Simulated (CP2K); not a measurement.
# UPBE/DZVP-MOLOPT-SR-GTH (core potential) run of SiClOF2 (SMILES [O][Si](F)(F)Cl)

Aim: the vertical doublet–quartet gap of SiClOF2 at UPBE/DZVP-MOLOPT-SR-GTH (core potential), from 2 runs. 

The results are computed with CP2K 2026.2.

1 further run of the same task is left out (set aside as unsound or not needed).

## Step 1: The system as given

The species is SiClOF2 (5 atoms), meant as a doublet with charge 0. As SMILES, `[O][Si](F)(F)Cl`. Geometry: relaxed at PBE0-D4/def2-TZVP.

Bond lengths: O1–Si2 1.641 Å, Si2–F3 1.569 Å, Si2–F4 1.569 Å, Si2–Cl5 2.005 Å. Angles: O1–Si2–F3 112.3°, O1–Si2–F4 112.3°, O1–Si2–Cl5 102.8°, F3–Si2–F4 106.3°, F3–Si2–Cl5 111.7°, F4–Si2–Cl5 111.7°.

## Step 2: A single-point energy at UPBE/DZVP-MOLOPT-SR-GTH (core potential)

Contents of qs.inp:

```
&GLOBAL
  PROJECT qs
  RUN_TYPE ENERGY
  PRINT_LEVEL MEDIUM
&END GLOBAL

&FORCE_EVAL
  METHOD QS
  &DFT
    BASIS_SET_FILE_NAME BASIS_MOLOPT
    POTENTIAL_FILE_NAME GTH_POTENTIALS
    MULTIPLICITY 2
    LSD T
    &QS
      METHOD GPW
      EPS_DEFAULT 1.0E-10
    &END QS
    &MGRID
      CUTOFF 400
      REL_CUTOFF 50
      NGRIDS 4
    &END MGRID
    &POISSON
      PERIODIC NONE
      POISSON_SOLVER MULTIPOLE
    &END POISSON
    &SCF
      SCF_GUESS ATOMIC
      EPS_SCF 1.0E-05
      MAX_SCF 40
      &OT
        MINIMIZER DIIS
        PRECONDITIONER FULL_ALL
      &END OT
      &OUTER_SCF
        EPS_SCF 1.0E-05
        MAX_SCF 2
      &END OUTER_SCF
    &END SCF
    &XC
      &XC_FUNCTIONAL PBE
      &END XC_FUNCTIONAL
    &END XC
    &PRINT
      &MOMENTS
        PERIODIC F
        REFERENCE COM
        MAX_MOMENT 1
      &END MOMENTS
      &MO_CUBES
        NLUMO 2
        NHOMO -1
        WRITE_CUBE F
      &END MO_CUBES
      &HIRSHFELD OFF
      &END HIRSHFELD
    &END PRINT
  &END DFT
  &SUBSYS
    &CELL
      ABC 9.6 9.9 9.4
      PERIODIC NONE
    &END CELL
    &COORD
      UNIT bohr
      O     -0.3271116     0.0920297     3.0658917
      Si     0.1341706    -0.1742327     0.0105825
      F     -0.7078914    -2.8219280    -1.0255544
      F      2.9889798     0.1405956    -0.7254659
      Cl    -1.9938500     2.6242627    -1.4036886
    &END COORD
    &TOPOLOGY
      &CENTER_COORDINATES
      &END CENTER_COORDINATES
    &END TOPOLOGY
    &KIND O
      BASIS_SET DZVP-MOLOPT-SR-GTH-q6
      POTENTIAL GTH-PBE-q6
    &END KIND
    &KIND Si
      BASIS_SET DZVP-MOLOPT-SR-GTH-q4
      POTENTIAL GTH-PBE-q4
    &END KIND
    &KIND F
      BASIS_SET DZVP-MOLOPT-SR-GTH-q7
      POTENTIAL GTH-PBE-q7
    &END KIND
    &KIND Cl
      BASIS_SET DZVP-MOLOPT-SR-GTH-q7
      POTENTIAL GTH-PBE-q7
    &END KIND
  &END SUBSYS
&END FORCE_EVAL
```

Started as:

```
$ OMP_NUM_THREADS=1 cp2k.psmp -i qs.inp -o qs.out
```

Log:

```text
CP2K| version string:                                       CP2K version 2026.2
 CP2K| Input file name                                                    qs.inp

 GLOBAL| Basis set file name                                        BASIS_MOLOPT
 GLOBAL| Potential file name                                      GTH_POTENTIALS
 GLOBAL| Coordinate file name                                      __STD_INPUT__
 GLOBAL| Method name                                                        CP2K
 GLOBAL| Project name                                                         qs
 GLOBAL| Run type                                                         ENERGY
 GLOBAL| FFT library                                                       FFTW3
 GLOBAL| Diagonalization library                                       ScaLAPACK
 GLOBAL| Global print level                                               MEDIUM
 GLOBAL| Total number of message passing processes                             1
 GLOBAL| Number of threads for this process                                    1
 GLOBAL| CPU model name                                                  UNKNOWN

 CELL| Volume [angstrom^3]:                                           893.376000
 CELL| Vector a [angstrom]:       9.600     0.000     0.000   |a| =     9.600000
 CELL| Vector b [angstrom]:       0.000     9.900     0.000   |b| =     9.900000
 CELL| Vector c [angstrom]:       0.000     0.000     9.400   |c| =     9.400000
 CELL| Angle (b,c), alpha [degree]:                                    90.000000
 CELL| Angle (a,c), beta  [degree]:                                    90.000000
 CELL| Angle (a,b), gamma [degree]:                                    90.000000
 CELL| Numerically orthorhombic:                                             YES
 CELL| Periodicity                                                          NONE

 GENERATE|  Preliminary Number of Bonds generated:                             0
 GENERATE|  Achieved consistency in connectivity generation.

 PW_GRID| Information for grid number                                          1
 PW_GRID| Cutoff [a.u.]                                                     32.5
 PW_GRID| spherical cutoff:                                                   NO
 PW_GRID|   Bounds   1              0      49                Points:          50
 PW_GRID|   Bounds   2              0      49                Points:          50
 PW_GRID|   Bounds   3              0      49                Points:          50
 PW_GRID| Volume element (a.u.^3)  0.4823E-01     Volume (a.u.^3)      6028.8002
 PW_GRID| Grid span                                                    HALFSPACE

 DFT| Spin unrestricted (spin-polarized) Kohn-Sham calculation               UKS
 DFT| Multiplicity                                                             2
 DFT| Number of spin states                                                    2
 DFT| Charge                                                                   0
 DFT| Self-interaction correction (SIC)                                       NO
 DFT| Cutoffs: density                                              1.000000E-10
 DFT|          gradient                                             1.000000E-10
 DFT|          tau                                                  1.000000E-10
 DFT|          cutoff_smoothing_range                               0.000000E+00
 DFT| XC density smoothing                                                  NONE
 DFT| XC derivatives                                                          PW

 FUNCTIONAL| PBE:

 QS| Method:                                                                 GPW
 QS| Density plane wave grid type                        NON-SPHERICAL FULLSPACE
 QS| Number of grid levels:                                                    4
 QS| Density cutoff [a.u.]:                                                200.0
 QS| Multi grid cutoff [a.u.]: 1) grid level                               200.0
 QS|                           2) grid level                                66.7
 QS|                           3) grid level                                22.2
 QS|                           4) grid level                                 7.4
 QS| Grid level progression factor:                                          3.0
 QS| Relative density cutoff [a.u.]:                                        25.0
 QS| Interaction thresholds: eps_pgf_orb:                                1.0E-05
 QS|                         eps_filter_matrix:                          0.0E+00
 QS|                         eps_core_charge:                            1.0E-12
 QS|                         eps_rho_gspace:                             1.0E-10
 QS|                         eps_rho_rspace:                             1.0E-10
 QS|                         eps_gvg_rspace:                             1.0E-05
 QS|                         eps_ppl:                                    1.0E-02
 QS|                         eps_ppnl:                                   1.0E-07

 ATOMIC KIND INFORMATION

  1. Atomic kind: O                                     Number of atoms:       1

     Orbital Basis Set                                     DZVP-MOLOPT-SR-GTH-q6

       Number of orbital shell sets:                                           1
       Number of orbital shells:                                               5
       Number of primitive Cartesian functions:                                5
[... 174 lines left out ...]
  Step     Update method      Time    Convergence         Total energy    Change
[... 3 lines left out ...]
  Decoupling Energy:                                               0.0021427817
[... 3 lines left out ...]
  Decoupling Energy:                                               0.0002454354
[... 3 lines left out ...]
  Decoupling Energy:                                               0.0002796172
[... 3 lines left out ...]
  Decoupling Energy:                                               0.0002705504
[... 3 lines left out ...]
  Decoupling Energy:                                               0.0002169894
[... 3 lines left out ...]
  Decoupling Energy:                                               0.0001875886
[... 3 lines left out ...]
  Decoupling Energy:                                               0.0001850778
[... 3 lines left out ...]
  Decoupling Energy:                                               0.0001897591
[... 3 lines left out ...]
  Decoupling Energy:                                               0.0001907367
[... 3 lines left out ...]
  Decoupling Energy:                                               0.0001938637
[... 3 lines left out ...]
  Decoupling Energy:                                               0.0001959347
[... 3 lines left out ...]
  Decoupling Energy:                                               0.0001969090
[... 3 lines left out ...]
  Decoupling Energy:                                               0.0001971697
[... 3 lines left out ...]
  Decoupling Energy:                                               0.0001975158
[... 3 lines left out ...]
  Decoupling Energy:                                               0.0001986649
[... 3 lines left out ...]
  Decoupling Energy:                                               0.0001998151
[... 3 lines left out ...]
  Decoupling Energy:                                               0.0002009595
[... 3 lines left out ...]
  Decoupling Energy:                                               0.0002020844
[... 3 lines left out ...]
  Decoupling Energy:                                               0.0002031633
[... 3 lines left out ...]
  Decoupling Energy:                                               0.0002041472
[... 12 lines left out ...]
  Hartree energy:                                              89.36332576979535
[... 2 lines left out ...]
  Total energy:                                               -83.52651438903595
[... 14 lines left out ...]
  Step     Update method      Time    Convergence         Total energy    Change
[... 3 lines left out ...]
  Decoupling Energy:                                               0.0002096769
[... 3 lines left out ...]
  Decoupling Energy:                                               0.0002212021
[... 3 lines left out ...]
  Decoupling Energy:                                               0.0002491758
[... 3 lines left out ...]
  Decoupling Energy:                                               0.0002853388
[... 3 lines left out ...]
  Decoupling Energy:                                               0.0003029846
[... 3 lines left out ...]
  Decoupling Energy:                                               0.0001688755
[... 3 lines left out ...]
  Decoupling Energy:                                               0.0003098345
[... 3 lines left out ...]
  Decoupling Energy:                                               0.0003180901
[... 3 lines left out ...]
  Decoupling Energy:                                               0.0003209938
    18 OT SD       0.15E+00    1.8     0.00004457       -83.5318492651 -7.05E-08
  Decoupling Energy:                                               0.0003208000
    19 OT DIIS     0.15E+00    1.8     0.00003242       -83.5318497788 -5.14E-07
  Decoupling Energy:                                               0.0003207468
    20 OT DIIS     0.15E+00    1.8     0.00001102       -83.5318505026 -7.24E-07
  Decoupling Energy:                                               0.0003204933
    21 OT DIIS     0.15E+00    1.8     0.00000579       -83.5318505441 -4.15E-08

  *** SCF run converged in    21 steps ***

  Electronic density on regular grids:        -31.0000002260       -0.0000002260
  Core density on regular grids:               30.9999999984       -0.0000000016
  Total charge density on r-space grids:       -0.0000002276
  Total charge density g-space grids:          -0.0000002276

  Overlap energy of the core charge distribution:               0.00000003428599
  Self energy of the core charge distribution:               -214.12283274923155
  Core Hamiltonian energy:                                     58.22729280210382
  Hartree energy:                                              89.37254596961860
  Exchange-correlation energy:                                -17.00885660089757

  Total energy:                                               -83.53185054412072

  outer SCF iter =    2 RMS gradient =   0.58E-05 energy =        -83.5318505441
  outer SCF loop converged in   2 iterations or   61 steps

  Integrated spin density:                                          1.0000000002
  Integrated absolute spin density:                                 1.0601408942
  Ideal and single determinant S**2 :                    0.750000       0.753061

 !-----------------------------------------------------------------------------!
                     Mulliken Population Analysis

 #  Atom  Element  Kind  Atomic population (alpha,beta) Net charge  Spin moment
       1     O        1         3.555579     2.672889    -0.228468     0.882690
       2     Si       2         1.616209     1.651402     0.732389    -0.035193
       3     F        3         3.632765     3.625854    -0.258619     0.006912
       4     F        3         3.632529     3.625519    -0.258048     0.007010
       5     Cl       4         3.562917     3.424336     0.012747     0.138581
 # Total charge and spin       16.000000    15.000000    -0.000000     1.000000

 !-----------------------------------------------------------------------------!

 ELECTRIC/MAGNETIC MOMENTS
  Reference Point [Bohr]              8.32794812      9.78203691      7.76404129
  Charges
    Electronic=    -31.00000000    Core=    31.00000000    Total=    -0.00000000
  Dipoles are based on the traditional operator.
  Dipole moment [Debye]
    X= -0.4746675E+00 Y=  0.6957330E+00 Z= -0.9624247E+00  Total=      1.2789116

  Eigenvalues of the occupied subspace spin            1
 ---------------------------------------------
      -1.14985760     -1.12933701     -0.94192457     -0.81814763
      -0.53934732     -0.47837500     -0.46835803     -0.44586941
      -0.42014294     -0.41457364     -0.40094164     -0.39055057
      -0.37711335     -0.34433008     -0.33939962     -0.32166182
 Fermi Energy [eV] :   -8.752863

  Eigenvalues of the occupied subspace spin            2
 ---------------------------------------------
      -1.14939376     -1.12895208     -0.89092129     -0.81205437
      -0.53694674     -0.47805626     -0.46236127     -0.44174425
      -0.41348545     -0.41257936     -0.40028363     -0.36501218
      -0.34586731     -0.34122515     -0.30497691
 Fermi Energy [eV] :   -8.298844

  Using OT eigensolver for additional unoccupied orbitals spin            1
  Lowest Eigenvalues of the unoccupied subspace spin            1
 -----------------------------------------------------
 OT| Eigensolver reached convergence in 281 iterations
      -0.01238613      0.02767986

  Using OT eigensolver for additional unoccupied orbitals spin            2
  Lowest Eigenvalues of the unoccupied subspace spin            2
 -----------------------------------------------------
 OT| Eigensolver reached convergence in 189 iterations
      -0.26501969     -0.01008867

 HOMO - LUMO gap [eV] :    8.415820
 HOMO - LUMO gap [eV] :    1.087291

 ENERGY| Total FORCE_EVAL ( QS ) energy [hartree]            -83.531850544120715

 MEMORY| Estimated peak process memory [MiB]                                 945

 -------------------------------------------------------------------------------
 ----                             MULTIGRID INFO                            ----
 -------------------------------------------------------------------------------
 count for grid        1:          16012          cutoff [a.u.]          200.00
 count for grid        2:          10290          cutoff [a.u.]           66.67
 count for grid        3:           5933          cutoff [a.u.]           22.22
 count for grid        4:            805          cutoff [a.u.]            7.41
 total gridlevel count  :          33040

 -------------------------------------------------------------------------------
 -                                                                             -
 -                                T I M I N G                                  -
 -                                                                             -
 -------------------------------------------------------------------------------
 SUBROUTINE                       CALLS  ASD         SELF TIME        TOTAL TIME
                                MAXIMUM       AVERAGE  MAXIMUM  AVERAGE  MAXIMUM
 CP2K                                 1  1.0    0.108    0.108  113.697  113.697
 qs_energies                          1  2.0    0.000    0.000  113.174  113.174
 scf_env_do_scf                       1  3.0    0.000    0.000  110.734  110.734
 scf_env_do_scf_inner_loop           61  4.0    0.005    0.005  107.471  107.471
 qs_ks_update_qs_env                 63  5.0    0.001    0.001   92.893   92.893
 rebuild_ks_matrix                   61  6.0    0.000    0.000   92.888   92.888
 qs_ks_build_kohn_sham_matrix        61  7.0    0.008    0.008   92.888   92.888
 qs_vxc_create                       61  8.0    0.001    0.001   75.977   75.977
 xc_vxc_pw_create                    61  9.0    1.071    1.071   75.976   75.976
 fft_wrap_pw1pw2                   2024 10.4    0.037    0.037   68.744   68.744
 fft_wrap_pw1pw2_200               1286 11.9    0.349    0.349   65.963   65.963
 xc_rho_set_and_dset_create          61 10.0    1.056    1.056   42.944   42.944
 xc_pw_derive                       732 11.0    0.008    0.008   41.651   41.651
 fft3d_s                           2025 12.4   39.632   39.632   39.645   39.645
 xc_pw_divergence                   122 10.0    0.004    0.004   31.235   31.235
 -------------------------------------------------------------------------------

 -------------------------------------------------------------------------------
```

Run time: 1.9 min. Hardware: 1 thread of Arm Neoverse V1, shared host; peak memory 0.92 GiB.

(Part 1 of 2 ends here.)
